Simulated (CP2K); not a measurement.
# B3H3O3 (SMILES B1OBOBO1): BLYP-D3(BJ)/DZVP-MOLOPT-SR-GTH (core potential)

Aim: the energy change on altering one bond length of B3H3O3 at BLYP-D3(BJ)/DZVP-MOLOPT-SR-GTH (core potential), from 2 runs. 

The calculation is run with CP2K 2026.2.

1 further run of the same task is left out (set aside as unsound or not needed). Runs told in other sessions of the task aren't counted.

### Step 1. The molecule

The species is B3H3O3 (9 atoms), meant as a singlet with charge 0. SMILES: `B1OBOBO1`. Geometry: relaxed at PBE0-D4/def2-TZVP. This is one conformer, not always the lowest.

Bond lengths: B1–O2 1.372 Å, O2–B3 1.372 Å, B3–O4 1.372 Å, O4–B5 1.372 Å, B1–O6 1.372 Å, B5–O6 1.372 Å, B1–H7 1.190 Å, B3–H8 1.190 Å, B5–H9 1.190 Å. Some angles: B1–O2–B3 120.3°, O2–B1–O6 119.7°, O2–B3–O4 119.7°, B3–O4–B5 120.3°, O4–B5–O6 119.7°, B1–O6–B5 120.3°, O2–B1–H7 120.2°, O6–B1–H7 120.2°, O2–B3–H8 120.2°, O4–B3–H8 120.2°.

### Step 2. A single-point energy at BLYP-D3(BJ)/DZVP-MOLOPT-SR-GTH (core potential)

Contents of run.inp:

```
&GLOBAL
   PROJECT_NAME run
   RUN_TYPE ENERGY
   PRINT_LEVEL MEDIUM
&END GLOBAL
&FORCE_EVAL
   METHOD Quickstep
   &DFT
      BASIS_SET_FILE_NAME BASIS_MOLOPT
      POTENTIAL_FILE_NAME GTH_POTENTIALS
      CHARGE 0
      MULTIPLICITY 1
      &QS
         METHOD GPW
         EPS_DEFAULT 1.0E-10
      &END QS
      &MGRID
         CUTOFF 400
         REL_CUTOFF 50
         NGRIDS 4
      &END MGRID
      &POISSON
         PERIODIC NONE
         POISSON_SOLVER MULTIPOLE
      &END POISSON
      &SCF
         SCF_GUESS ATOMIC
         EPS_SCF 1.0E-06
         MAX_SCF 80
         ADDED_MOS 10
         &DIAGONALIZATION
            ALGORITHM STANDARD
         &END DIAGONALIZATION
         &MIXING
            METHOD BROYDEN_MIXING
            ALPHA 0.3
            NBUFFER 8
         &END MIXING
      &END SCF
      &XC
         &XC_FUNCTIONAL BLYP
         &END XC_FUNCTIONAL
         &VDW_POTENTIAL
            POTENTIAL_TYPE PAIR_POTENTIAL
            &PAIR_POTENTIAL
               TYPE DFTD3(BJ)
               PARAMETER_FILE_NAME dftd3.dat
               REFERENCE_FUNCTIONAL BLYP
               R_CUTOFF 15
            &END PAIR_POTENTIAL
         &END VDW_POTENTIAL
      &END XC
      &PRINT
         &MOMENTS
            PERIODIC F
            REFERENCE COM
            MAX_MOMENT 1
         &END MOMENTS
         &MO ON
            ENERGIES T
            OCCUPATION_NUMBERS T
            NDIGITS 6
            &EACH
               QS_SCF 0
            &END EACH
            ADD_LAST NUMERIC
         &END MO
         &HIRSHFELD OFF
         &END HIRSHFELD
      &END PRINT
   &END DFT
   &SUBSYS
      &CELL
         ABC [angstrom] 10.7 11.2 9
         PERIODIC NONE
      &END CELL
      &COORD
         UNIT bohr
         B      2.4596675     0.2188303    -0.8025667
         O      1.1580242    -1.9908265    -1.1807009
         B     -1.2980529    -2.2160818    -0.3822916
         O     -2.4517307    -0.2180744     0.7997321
         B     -1.1618036     1.9972515     1.1846693
         O      1.2937065     2.2089009     0.3809688
         H      4.5907117     0.4085588    -1.4977969
         H     -2.4224399    -4.1360436    -0.7133716
         H     -2.1680828     3.7274848     2.2111685
      &END COORD
      &TOPOLOGY
         &CENTER_COORDINATES
         &END CENTER_COORDINATES
      &END TOPOLOGY
      &KIND B
         BASIS_SET DZVP-MOLOPT-SR-GTH-q3
         POTENTIAL GTH-BLYP-q3
      &END KIND
      &KIND O
         BASIS_SET DZVP-MOLOPT-SR-GTH-q6
         POTENTIAL GTH-BLYP-q6
      &END KIND
      &KIND H
         BASIS_SET DZVP-MOLOPT-SR-GTH-q1
         POTENTIAL GTH-BLYP-q1
      &END KIND
   &END SUBSYS
&END FORCE_EVAL
```

Launch:

```bash
$ OMP_NUM_THREADS=1 cp2k.psmp -i run.inp > run.out 2>&1
```

The log of the run:

```text
CP2K| version string:                                       CP2K version 2026.2
[...]
 GLOBAL| Method name                                                        CP2K
[...]
 GLOBAL| Run type                                                         ENERGY
[...]
 DFT| Spin restricted Kohn-Sham (RKS) calculation                            RKS
 DFT| Multiplicity                                                             1
[...]
 DFT| Charge                                                                   0
[...]
 FUNCTIONAL| BECKE88:
 FUNCTIONAL| LYP:
[...]
 QS| Method:                                                                 GPW
[...]
 QS| Density cutoff [a.u.]:                                                200.0
[...]
 QS| Relative density cutoff [a.u.]:                                        25.0
[...]
                             - Atoms:                                          9
[...]
                             - Spherical basis functions:                     93
[...]
 Number of electrons:                                                         30
[...]
     1 NoMix/Diag. 0.30E+00    3.0     1.34421083       -57.9185955094 -5.79E+01
[...]
    30 Broy./Diag. 0.30E+00    4.0     0.00000099       -58.4824950606 -3.41E-07
  *** SCF run converged in    30 steps ***
[...]
  Overlap energy of the core charge distribution:               0.00001120155846
  Self energy of the core charge distribution:               -147.35096834975300
  Core Hamiltonian energy:                                     43.78399476254819
  Hartree energy:                                              59.94730296151654
  Exchange-correlation energy:                                -14.84970493402423
  Dispersion energy:                                           -0.01313070240550
  Total energy:                                               -58.48249506055954
[...]
                     Mulliken Population Analysis
 #  Atom  Element  Kind  Atomic population                           Net charge
       1     B        1          2.892472                              0.107528
       2     O        2          6.170559                             -0.170559
       3     B        1          2.891377                              0.108623
       4     O        2          6.169952                             -0.169952
       5     B        1          2.892629                              0.107371
       6     O        2          6.170962                             -0.170962
       7     H        3          0.937274                              0.062726
       8     H        3          0.937459                              0.062541
       9     H        3          0.937316                              0.062684
 # Total charge                             30.000000                 -0.000000
[...]
  Dipole moment [Debye]
    X=  0.5123220E-02 Y= -0.9144393E-03 Z= -0.6515353E-03  Total=      0.0052448
 ENERGY| Total FORCE_EVAL ( QS ) energy [hartree]            -58.482495060559536
[...]
```

Wall time 2.2 min (1 thread of Intel Xeon Platinum 8259CL at 2.50GHz (Skylake/Cascade Lake), shared host); peak memory 1.6 GiB.

### Step 3. The distorted shape

Contents of molecule.inp:

```
&FORCE_EVAL
   METHOD QUICKSTEP
   &DFT
      BASIS_SET_FILE_NAME BASIS_MOLOPT
      POTENTIAL_FILE_NAME GTH_POTENTIALS
      &QS
         METHOD GPW
         EPS_DEFAULT 1.0E-10
      &END QS
      &MGRID
         CUTOFF 400
         REL_CUTOFF 50
         NGRIDS 4
      &END MGRID
      &POISSON
         PERIODIC NONE
         POISSON_SOLVER MULTIPOLE
      &END POISSON
      &SCF
         SCF_GUESS ATOMIC
         EPS_SCF 1.0E-06
         MAX_SCF 80
         ADDED_MOS 5
         &DIAGONALIZATION
            ALGORITHM STANDARD
         &END DIAGONALIZATION
         &MIXING
            METHOD BROYDEN_MIXING
            ALPHA 0.3
            NBUFFER 8
         &END MIXING
      &END SCF
      &XC
         &XC_FUNCTIONAL BLYP
         &END XC_FUNCTIONAL
         &VDW_POTENTIAL
            POTENTIAL_TYPE PAIR_POTENTIAL
            &PAIR_POTENTIAL
               TYPE DFTD3(BJ)
               PARAMETER_FILE_NAME dftd3.dat
               REFERENCE_FUNCTIONAL BLYP
               R_CUTOFF 15
            &END PAIR_POTENTIAL
         &END VDW_POTENTIAL
      &END XC
      &PRINT
         &MOMENTS
            PERIODIC F
            REFERENCE COM
            MAX_MOMENT 1
         &END MOMENTS
         &MO ON
            ENERGIES T
            OCCUPATION_NUMBERS T
            NDIGITS 6
            &EACH
               QS_SCF 0
            &END EACH
            ADD_LAST NUMERIC
         &END MO
         &HIRSHFELD OFF
         &END HIRSHFELD
      &END PRINT
   &END DFT
   &SUBSYS
      &CELL
         ABC 10.8 11.6 9.2
         PERIODIC NONE
      &END CELL
      &COORD
         B      6.193718     5.795012     3.850757
         O      5.504918     4.625713     3.650657
         B      4.205218     4.506512     4.073157
         O      3.594718     5.563812     4.698657
         B      4.277318     6.736112     4.902358
         O      5.576718     6.848112     4.477058
         H      7.321418     5.895412     3.482857
         H      3.610218     3.490512     3.897957
         H      3.478583     8.109488     5.717142
      &END COORD
      &KIND B
         BASIS_SET DZVP-MOLOPT-SR-GTH-q3
         POTENTIAL GTH-BLYP-q3
      &END KIND
      &KIND O
         BASIS_SET DZVP-MOLOPT-SR-GTH-q6
         POTENTIAL GTH-BLYP-q6
      &END KIND
      &KIND H
         BASIS_SET DZVP-MOLOPT-SR-GTH-q1
         POTENTIAL GTH-BLYP-q1
      &END KIND
   &END SUBSYS
&END FORCE_EVAL

&GLOBAL
   PROJECT_NAME molecule
   RUN_TYPE ENERGY
   PRINT_LEVEL MEDIUM
&END GLOBAL
```

Launch:

```bash
$ OMP_NUM_THREADS=1 cp2k.psmp molecule.inp > molecule.out
```

The log of the run:

```text
CP2K| version string:                                       CP2K version 2026.2
[...]
 GLOBAL| Method name                                                        CP2K
[...]
 GLOBAL| Run type                                                         ENERGY
[...]
 DFT| Spin restricted Kohn-Sham (RKS) calculation                            RKS
 DFT| Multiplicity                                                             1
[...]
 DFT| Charge                                                                   0
[...]
 FUNCTIONAL| BECKE88:
 FUNCTIONAL| LYP:
[...]
 QS| Method:                                                                 GPW
[...]
 QS| Density cutoff [a.u.]:                                                200.0
[...]
 QS| Relative density cutoff [a.u.]:                                        25.0
[...]
                             - Atoms:                                          9
[...]
                             - Spherical basis functions:                     93
[...]
 Number of electrons:                                                         30
[...]
     1 NoMix/Diag. 0.30E+00    3.4     1.32673603       -57.8645359232 -5.79E+01
[...]
    24 Broy./Diag. 0.30E+00    4.1     0.00000042       -58.4132095373  3.34E-06
  *** SCF run converged in    24 steps ***
[...]
  Overlap energy of the core charge distribution:               0.00000906013245
  Self energy of the core charge distribution:               -147.35096834975300
  Core Hamiltonian energy:                                     43.53151390083649
  Hartree energy:                                              60.15736094072502
  Exchange-correlation energy:                                -14.73684558863505
  Dispersion energy:                                           -0.01427950059509
  Total energy:                                               -58.41320953728921
[...]
                     Mulliken Population Analysis
 #  Atom  Element  Kind  Atomic population                           Net charge
       1     B        1          2.893033                              0.106967
       2     O        2          6.166228                             -0.166228
       3     B        1          2.892702                              0.107298
       4     O        2          6.147597                             -0.147597
       5     B        1          3.056063                             -0.056063
       6     O        2          6.146896                             -0.146896
       7     H        3          0.935749                              0.064251
       8     H        3          0.935912                              0.064088
       9     H        3          0.825820                              0.174180
 # Total charge                             30.000000                 -0.000000
[...]
  Dipole moment [Debye]
    X=  0.2787763E+00 Y= -0.4662987E+00 Z= -0.2824945E+00  Total=      0.6123348
 ENERGY| Total FORCE_EVAL ( QS ) energy [hartree]            -58.413209537289205
[...]
```

Run time: 2 min. Hardware: 1 thread of Intel Xeon Platinum 8259CL at 2.50GHz (Skylake/Cascade Lake), shared host; peak memory 1.7 GiB.

### Step 4. Results

Level: BLYP-D3(BJ)/DZVP-MOLOPT-SR-GTH (core potential).

| quantity | value |
| --- | --- |
| first shape: total energy | -58.48250 Eh |
| first shape: dipole moment | 0.01 D |
| first shape: HOMO energy | -7.88 eV |
| first shape: LUMO energy | -1.35 eV |
| first shape: HOMO–LUMO gap | 6.53 eV |
| first shape: dispersion energy | -34.47 kJ/mol |
| distorted shape: total energy | -58.41321 Eh |
| distorted shape: dipole moment | 0.61 D |
| distorted shape: HOMO energy | -6.96 eV |
| distorted shape: LUMO energy | -1.51 eV |
| distorted shape: HOMO–LUMO gap | 5.45 eV |
| distorted shape: dispersion energy | -37.49 kJ/mol |
| energy change with the B5–H9 bond stretched from 1.190 to 1.786 Å | 1.885 eV |

With the B5–H9 bond stretched from 1.190 to 1.786 Å the energy rises by 1.89 eV (43 kcal/mol). The first shape isn't relaxed at this level, so the change isn't measured from a minimum.
